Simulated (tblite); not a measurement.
# CH8O2Si2 (SMILES CO[SiH2]O[SiH3]): GFN1-xTB

What is the electronic atomisation energy of CH8O2Si2 at GFN1-xTB? 

Program for the calculation: tblite 0.8.0.

22 further runs of the same task are left out: 22 set aside as unsound or not needed.

## Step 1: The system as given

The species is CH8O2Si2 (13 atoms), meant as a singlet with charge 0. As SMILES, `CO[SiH2]O[SiH3]`. Geometry: relaxed at PBE0-D4/def2-TZVP. This is one conformer, not always the lowest.

Bond lengths: C1–O2 1.410 Å, O2–Si3 1.632 Å, Si3–O4 1.632 Å, O4–Si5 1.637 Å, C1–H6 1.091 Å, C1–H7 1.096 Å, C1–H8 1.095 Å, Si3–H9 1.479 Å, Si3–H10 1.484 Å, Si5–H11 1.483 Å, Si5–H12 1.487 Å, Si5–H13 1.486 Å. Some angles: C1–O2–Si3 123.9°, O2–Si3–O4 112.2°, Si3–O4–Si5 144.4°, O2–C1–H6 108.4°, O2–C1–H7 111.7°, O2–C1–H8 111.0°, O2–Si3–H9 105.4°, O2–Si3–H10 110.1°, O4–Si3–H9 110.2°, O4–Si3–H10 106.0°.

## Step 2: Energy and gradient at GFN1-xTB

input.xyz reads:

```xyz
13

C     -1.237500    -0.620900     1.689800
O     -0.202700    -1.235100     0.954600
Si     1.158400    -0.467100     0.482800
O      0.858100     0.695800    -0.622400
Si     0.200600     0.997400    -2.090500
H     -1.861200    -1.403400     2.124800
H     -0.843000     0.001100     2.501900
H     -1.861500     0.004000     1.042900
H      2.019600    -1.517200    -0.102500
H      1.785300     0.218700     1.639800
H      0.728600     2.293900    -2.579800
H      0.554700    -0.080200    -3.051400
H     -1.278900     1.078100    -1.975300
```

xtb_job.py reads:

```python
"""GFN1-xTB energy and gradient"""
import json
import numpy as np
from tblite.interface import Calculator
from tblite.interface import symbols_to_numbers

symbols = list(map(str, np.loadtxt("input.xyz", skiprows=2, usecols=0, dtype=str, ndmin=1)))
numbers = np.array(symbols_to_numbers(symbols))
positions = np.loadtxt("input.xyz", skiprows=2, usecols=(1, 2, 3), ndmin=2) / 0.5291772

calc = Calculator("GFN1-xTB", numbers, positions, charge=0, uhf=0)
calc.set("accuracy", 0.1)
calc.add("spin-polarization", 1.0)
result = calc.singlepoint()

print(f"E(total): {result.get('energy') * 27.211386:.8f} eV")
eps = np.atleast_2d(result.get("orbital-energies")) * 27.211386
occ = np.atleast_2d(result.get("orbital-occupations"))
filled = occ.sum(axis=0) if eps.shape[0] == 1 else occ[0]
homo = np.nonzero(filled > 0.5)[0].max()
print("  MO   occupation   energy/eV")
for i in range(max(0, homo - 4), min(eps.shape[1], homo + 5)):
    print(f"{i + 1:4d} {filled[i]:10.4f} {eps[0, i]:12.4f}")
mu = result.get("dipole") * 2.541746
print(f"dipole: {np.linalg.norm(mu):.4f} D, components " + " ".join(f"{c:.4f}" for c in mu))
q = result.get("charges")
g = result.get("gradient")
print("atom     charge      dE/dx        dE/dy        dE/dz   (Eh/bohr)")
for i, s in enumerate(symbols):
    print(f"{s:<2}{i + 1:<3} {q[i]:9.4f} {g[i, 0]:12.7f} {g[i, 1]:12.7f} {g[i, 2]:12.7f}")
print(f"gradient norm {np.linalg.norm(g):.6f} Eh/bohr")
out = {k: np.asarray(result.get(k)).tolist() for k in ("energy", "gradient", "charges", "dipole", "orbital-energies", "orbital-occupations")}
out.update(symbols=symbols, positions=(positions * 0.529177210903).tolist())
json.dump(out, open("results.json", "w"))
```

Run with:

```
$ python xtb_job.py
```

The log of the run:

```text
------------------------------------------------------------
  cycle        total energy    energy error   density error
------------------------------------------------------------
      1     -19.52242900187  -1.9660036E+01   3.8012113E-01
      2     -19.77199902733  -2.4957003E-01   2.0046541E-01
      3     -19.77361554805  -1.6165207E-03   7.8703704E-02
      4     -19.77409366991  -4.7812186E-04   1.0540948E-02
      5     -19.77464538222  -5.5171231E-04   3.4388937E-03
      6     -19.77469447401  -4.9091793E-05   1.2481601E-03
      7     -19.77470090750  -6.4334867E-06   7.0526602E-05
      8     -19.77470091303  -5.5313798E-09   3.3991721E-05
      9     -19.77470091353  -5.0258464E-10   4.1721653E-06
     10     -19.77470091356  -2.8553160E-11   1.2562933E-06
------------------------------------------------------------

 total:                                   0.037 sec
E(total): -538.09701959 eV
  MO   occupation   energy/eV
  12     1.0000     -12.9165
  13     1.0000     -12.8576
  14     1.0000     -12.1876
  15     1.0000     -12.1379
  16     1.0000     -11.9421
  17     0.0000      -4.8275
  18     0.0000      -4.2416
  19     0.0000      -4.0254
  20     0.0000      -3.9692
dipole: 1.7190 D, components -1.1947 0.6338 1.0611
atom     charge      dE/dx        dE/dy        dE/dz   (Eh/bohr)
C 1      0.1847    0.0137118    0.0045544   -0.0064032
O 2     -0.4137   -0.0134150   -0.0117685   -0.0011625
Si3      0.4914   -0.0233647    0.0202619   -0.0165203
O 4     -0.3694    0.0044690   -0.0038475    0.0152846
Si5      0.3836    0.0063443   -0.0096507    0.0172023
H 6      0.0209    0.0030736    0.0018058   -0.0019045
H 7      0.0221    0.0005366    0.0001494    0.0006860
H 8      0.0285   -0.0002059   -0.0001068    0.0008059
H 9     -0.0531    0.0092982   -0.0081383   -0.0044186
H 10    -0.0654    0.0059309    0.0049619    0.0097601
H 11    -0.0764    0.0027910    0.0091241   -0.0048275
H 12    -0.0756    0.0022455   -0.0081599   -0.0081505
H 13    -0.0776   -0.0114153    0.0008142   -0.0003518
gradient norm 0.056791 Eh/bohr
```

Wall time 0.45 s (1 thread of Intel Xeon at 2.50GHz (Skylake/Cascade Lake), shared host).

## Step 3: The C atom: a single-point energy at GFN1-xTB

molecule.xyz reads:

```xyz
1

C      0.000000     0.000000     0.000000
```

calc.py reads:

```python
import json
import numpy as np
from ase.io import read
from tblite.ase import TBLite
from ase.units import kJ, mol as mol_
from ase.units import Debye

molecule = read("molecule.xyz")
start = molecule.get_positions()

molecule.calc = TBLite(
    method="GFN1-xTB",
    charge=0,
    multiplicity=3,
    accuracy=0.1,
    spin_polarization=1.0,
)
print(f"E: {molecule.get_potential_energy() / (kJ / mol_):.6f} kJ/mol")
print(f"Dipole: {np.linalg.norm(molecule.get_dipole_moment()) / Debye:.4f} D")
print("Charges:", np.round(molecule.get_charges(), 4))
json.dump(dict(energy=molecule.get_potential_energy(), forces=molecule.get_forces().tolist(), dipole=molecule.get_dipole_moment().tolist(), charges=molecule.get_charges().tolist(),
               symbols=molecule.get_chemical_symbols(), start=start.tolist(), final=molecule.positions.tolist()), open("results.json", "w"))
```

Run the same way, it converges to -1.78467 Eh (log not shown).

## Step 4: The H atom: a single-point energy at GFN1-xTB

calc.py reads:

```python
import json
import numpy as np
from tblite.interface import Calculator

symbols = ["H"]
numbers = np.array([1])
positions = np.array([  # bohr
    [0.000000, 0.000000, 0.000000],
])

xtb = Calculator("GFN1-xTB", numbers, positions, charge=0, uhf=1)
xtb.set("accuracy", 0.1)
xtb.add("spin-polarization", 1.0)
res = xtb.singlepoint()

print(f"E(total): {res.get('energy') * 2625.4996:.8f} kJ/mol")
eps = np.atleast_2d(res.get("orbital-energies")) * 27.211386
occ = np.atleast_2d(res.get("orbital-occupations"))
filled = occ.sum(axis=0) if eps.shape[0] == 1 else occ[0]
homo = np.nonzero(filled > 0.5)[0].max()
print("  MO   occupation   energy/eV")
for i in range(max(0, homo - 4), min(eps.shape[1], homo + 5)):
    print(f"{i + 1:4d} {filled[i]:10.4f} {eps[0, i]:12.4f}")
mu = res.get("dipole") * 2.541746
print(f"Dipole moment: {np.linalg.norm(mu):.4f} D, components " + " ".join(f"{c:.4f}" for c in mu))
q = res.get("charges")
print("Charges:", " ".join(f"{s}{i + 1}={c:+.4f}" for i, (s, c) in enumerate(zip(symbols, q))))
out = {k: np.asarray(res.get(k)).tolist() for k in ("energy", "gradient", "charges", "dipole", "orbital-energies", "orbital-occupations")}
out.update(symbols=symbols, positions=(positions * 0.529177210903).tolist())
json.dump(out, open("results.json", "w"))
```

Run the same way, it converges to -0.43724 Eh (log not shown).

## Step 5: The O atom: the energy at GFN1-xTB

calc.py reads:

```python
"""GFN1-xTB single point with ASE"""
import json
import numpy as np
from ase import Atoms
from ase.units import Bohr
from tblite.ase import TBLite
from ase.units import kcal, mol as mol_
from ase.units import Debye

molecule = Atoms(["O"], positions=Bohr * np.array([
    [0.000000, 0.000000, 0.000000],
]))
start = molecule.get_positions()

molecule.calc = TBLite(
    method="GFN1-xTB",
    charge=0,
    multiplicity=3,
    accuracy=0.1,
    spin_polarization=1.0,
    verbosity=0,
)
print(f"Energy: {molecule.get_potential_energy() / (kcal / mol_):.6f} kcal/mol")
print(f"Dipole: {np.linalg.norm(molecule.get_dipole_moment()) / Debye:.4f} D")
for a, q in zip(molecule, molecule.get_charges()):
    print(f"{a.symbol}{a.index + 1} {q:+.4f}")
json.dump(dict(energy=molecule.get_potential_energy(), forces=molecule.get_forces().tolist(), dipole=molecule.get_dipole_moment().tolist(), charges=molecule.get_charges().tolist(),
               symbols=molecule.get_chemical_symbols(), start=start.tolist(), final=molecule.positions.tolist()), open("results.json", "w"))
```

Run the same way, it converges to -4.40654 Eh (log not shown).

## Step 6: The Si atom: a single-point energy at GFN1-xTB

molecule.xyz reads:

```xyz
1

Si     0.000000     0.000000     0.000000
```

job.py reads:

```python
import json
import numpy as np
from ase.io import read
from tblite.ase import TBLite
from ase.units import Debye

atoms = read("molecule.xyz")
start = atoms.get_positions()

atoms.calc = TBLite(
    method="GFN1-xTB",
    multiplicity=3,
    accuracy=0.1,
    spin_polarization=1.0,
)
print(f"Potential energy: {atoms.get_potential_energy():.6f} eV")
print(f"Dipole: {np.linalg.norm(atoms.get_dipole_moment()) / Debye:.4f} D")
for a, q in zip(atoms, atoms.get_charges()):
    print(f"{a.symbol}{a.index + 1} {q:+.4f}")
json.dump(dict(energy=atoms.get_potential_energy(), forces=atoms.get_forces().tolist(), dipole=atoms.get_dipole_moment().tolist(), charges=atoms.get_charges().tolist(),
               symbols=atoms.get_chemical_symbols(), start=start.tolist(), final=atoms.positions.tolist()), open("results.json", "w"))
```

Run with:

```
$ python job.py
```

The log of the run:

```text
------------------------------------------------------------
  cycle        total energy    energy error   density error
------------------------------------------------------------
      1     -1.652198986251  -1.6521990E+00   8.1649658E-01
      2     -1.652198986251   0.0000000E+00   4.8989795E-01
      3     -1.652198986251   0.0000000E+00   2.9390938E-05
      4     -1.652198986251   0.0000000E+00   9.1374525E-14
------------------------------------------------------------

 total:                                   0.001 sec
Potential energy: -44.958624 eV
Dipole: 0.0000 D
Si1 -0.0000
```

It took 1.7 s on 1 thread of Intel Xeon at 2.50GHz (Skylake/Cascade Lake), shared host.

## Step 7: Outcome

Level: GFN1-xTB.

| quantity | value |
| --- | --- |
| molecule: total energy | -19.77470 Eh |
| molecule: dipole moment | 1.72 D |
| molecule: HOMO energy | -11.94 eV |
| molecule: LUMO energy | -4.83 eV |
| molecule: HOMO–LUMO gap | 7.11 eV |
| molecule: largest force on an atom | 1.803 eV/Å |
| C atom: total energy | -1.78467 Eh |
| C atom: dipole moment | 0.00 D |
| C atom: largest force on an atom | 0.000 eV/Å |
| H atom: total energy | -0.43724 Eh |
| H atom: dipole moment | 0.00 D |
| H atom: HOMO energy (as the program lists it) | -12.87 eV |
| H atom: largest force on an atom | 0.000 eV/Å |
| O atom: total energy | -4.40654 Eh |
| O atom: dipole moment | 0.00 D |
| O atom: largest force on an atom | 0.000 eV/Å |
| Si atom: total energy | -1.65220 Eh |
| Si atom: dipole moment | 0.00 D |
| Si atom: largest force on an atom | 0.000 eV/Å |
| electronic atomisation energy | 64.617 eV |

Taking the molecule apart into free atoms costs 64.62 eV (1490 kcal/mol), before zero-point energy and without spin-orbit coupling. The largest force (molecule) is 1.80 eV/Å: the shape isn't a stationary point for this species at this level. Tight-binding and semi-empirical models aren't fitted to free atoms, so this value can be far from the true one.
